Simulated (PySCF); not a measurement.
# One shape, several levels: AlGeH3Cl2 (SMILES [Cl][Al]([Cl])[GeH3])

We compute a comparison of 5 runs (HF/def2-SVP, HF/ma-def2-SVP, HF/def2-SVPD, HF/def2-TZVP, HF/ma-def2-TZVP) of AlGeH3Cl2. Input form: a Python script.

The calculation is run with PySCF 2.14.0.

## (1) The system as given

AlGeH3Cl2: 7 atoms, total charge 0, spin state singlet. As SMILES, `[Cl][Al]([Cl])[GeH3]`. The shape is that of a PBE0-D4/def2-TZVP optimisation.

Bond lengths: Cl1–Al2 2.090 Å, Al2–Cl3 2.090 Å, Al2–Ge4 2.455 Å, Ge4–H5 1.538 Å, Ge4–H6 1.538 Å, Ge4–H7 1.536 Å. Angles: Cl1–Al2–Cl3 117.0°, Cl1–Al2–Ge4 120.8°, Cl3–Al2–Ge4 122.2°, Al2–Ge4–H5 110.1°, Al2–Ge4–H6 110.1°, Al2–Ge4–H7 111.5°, H5–Ge4–H6 107.8°, H5–Ge4–H7 108.6°, H6–Ge4–H7 108.6°.

## (2) The energy at HF/def2-SVP (run 1)

start.xyz reads:

```xyz
7
AlCl2GeH3
Cl    -0.424100    -2.652100     1.313100
Al     0.619800    -0.950500     0.693500
Cl     2.634800    -0.825400     1.232600
Ge    -0.498400     0.806000    -0.607300
H     -1.057800     0.219800    -1.914600
H     -1.678600     1.383800     0.192100
H      0.465500     1.950200    -0.955200
```

job.py reads:

```python
from pyscf import gto, scf

mol = gto.M(
    atom='start.xyz',
    spin=0,
    max_memory=1860,
    verbose=3,
    basis='def2-svp',
)

mf = scf.RHF(mol)
mf.conv_tol = 1e-10
mf.kernel()
if not mf.converged:
    mf = mf.newton().run(mf.mo_coeff, mf.mo_occ)

e_tot = mf.e_tot
print('E = %.10f Eh' % e_tot)
```

The run is started by

```console
OMP_NUM_THREADS=1 python job.py
```

The program printed:

```text
converged SCF energy = -3237.55581104956
E = -3237.5558110496 Eh
```

It took 2.4 s on 1 thread of Arm Neoverse V1, shared host; peak memory 0.2 GiB.

## (3) A single-point energy at HF/ma-def2-SVP (run 2)

input.py reads:

```python
from pyscf import gto, scf

system = gto.M(
    atom='''
Cl      -0.424100      -2.652100       1.313100
Al       0.619800      -0.950500       0.693500
Cl       2.634800      -0.825400       1.232600
Ge      -0.498400       0.806000      -0.607300
H       -1.057800       0.219800      -1.914600
H       -1.678600       1.383800       0.192100
H        0.465500       1.950200      -0.955200
''',
    basis='ma-def2-svp',
    verbose=3,
    max_memory=1860,
)

myscf = scf.RHF(system)
myscf.conv_tol = 1e-10
myscf.kernel()
if not myscf.converged:
    myscf = myscf.newton().run(myscf.mo_coeff, myscf.mo_occ)

e_final = myscf.e_tot
print(f'total energy: {e_final:.8f} hartree')
```

The run is started by

```console
OMP_NUM_THREADS=1 python input.py
```

The program printed:

```text
converged SCF energy = -3237.55775618144
total energy: -3237.55775618 hartree
```

Run time: 3 s. Hardware: 1 thread of Arm Neoverse V1, shared host; peak memory 0.23 GiB.

Runs 3 to 4 aren't shown in full; the table further down has their settings and results.

## (4) A single-point energy at HF/ma-def2-TZVP (run 5)

input.py reads:

```python
from pyscf import gto, scf

mol = gto.M(
    atom='''
Cl    -0.424100    -2.652100     1.313100
Al     0.619800    -0.950500     0.693500
Cl     2.634800    -0.825400     1.232600
Ge    -0.498400     0.806000    -0.607300
H     -1.057800     0.219800    -1.914600
H     -1.678600     1.383800     0.192100
H      0.465500     1.950200    -0.955200
''',
    basis='ma-def2-tzvp',
    verbose=3,
    max_memory=1860,
)

myscf = scf.RHF(mol)
myscf.conv_tol = 1e-10
myscf.kernel()
if not myscf.converged:
    myscf = myscf.newton().run(myscf.mo_coeff, myscf.mo_occ)

e_final = myscf.e_tot
print('E(%s) = %.9f' % ('HF', e_final))
```

The run is started by

```console
OMP_NUM_THREADS=1 python input.py
```

The program printed:

```text
converged SCF energy = -3238.22022944426
E(HF) = -3238.220229444
```

Run time: 20 s. Hardware: 1 thread of Arm Neoverse V1, shared host; peak memory 1.4 GiB.

## (5) Overview of the runs

| run | level | energy (Eh) | dipole moment (D) | HOMO energy (eV) | LUMO energy (eV) | wall time |
| --- | --- | --- | --- | --- | --- | --- |
| 1 | HF/def2-SVP | -3237.555811 | 1.39 | -10.81 | 1.16 | 2.4 s |
| 2 | HF/ma-def2-SVP | -3237.557756 | 1.69 | -10.95 | 0.64 | 3 s |
| 3 | HF/def2-SVPD | -3237.572592 | 1.53 | -10.87 | 1.04 | 6 s |
| 4 | HF/def2-TZVP | -3238.219573 | 1.38 | -10.81 | 1.05 | 15 s |
| 5 | HF/ma-def2-TZVP | -3238.220229 | 1.45 | -10.82 | 0.69 | 20 s |

Convergence of the HOMO energy of singlet AlGeH3Cl2 with the basis set, against the last point:

| basis set | from the last (eV) | wall time |
| --- | --- | --- |
| def2-SVP | +0.0146 | 2.4 s |
| ma-def2-SVP | -0.1281 | 3 s |
| def2-SVPD | -0.0513 | 6 s |
| def2-TZVP | +0.0088 | 15 s |
| ma-def2-TZVP | +0.0000 | 20 s |

Convergence of the total energy of singlet AlGeH3Cl2 with the basis set, against the last point:

| basis set | from the last (mEh) | wall time |
| --- | --- | --- |
| def2-SVP | +664.418 | 2.4 s |
| ma-def2-SVP | +662.473 | 3 s |
| def2-SVPD | +647.638 | 6 s |
| def2-TZVP | +0.656 | 15 s |
| ma-def2-TZVP | +0.000 | 20 s |

## (6) Results

| quantity | value |
| --- | --- |
| run 5: total energy | -3238.22023 Eh |
| run 5: dipole moment | 1.45 D |
| run 5: HOMO energy | -10.82 eV |
| run 5: LUMO energy | 0.69 eV |
| run 5: HOMO–LUMO gap | 11.51 eV |

What this shows: For the HOMO energy of singlet AlGeH3Cl2 to stay within 0.1 eV of the last point, def2-SVPD is the first point of the series from which all later ones do (6 s against 20 s). The dipole moment (its size) runs from 1.38 D (HF/def2-TZVP) to 1.69 D (HF/ma-def2-SVP). The HOMO–LUMO gap runs from 11.51 eV (HF/ma-def2-TZVP) to 11.97 eV (HF/def2-SVP). All runs together took 47 s, the longest 20 s.
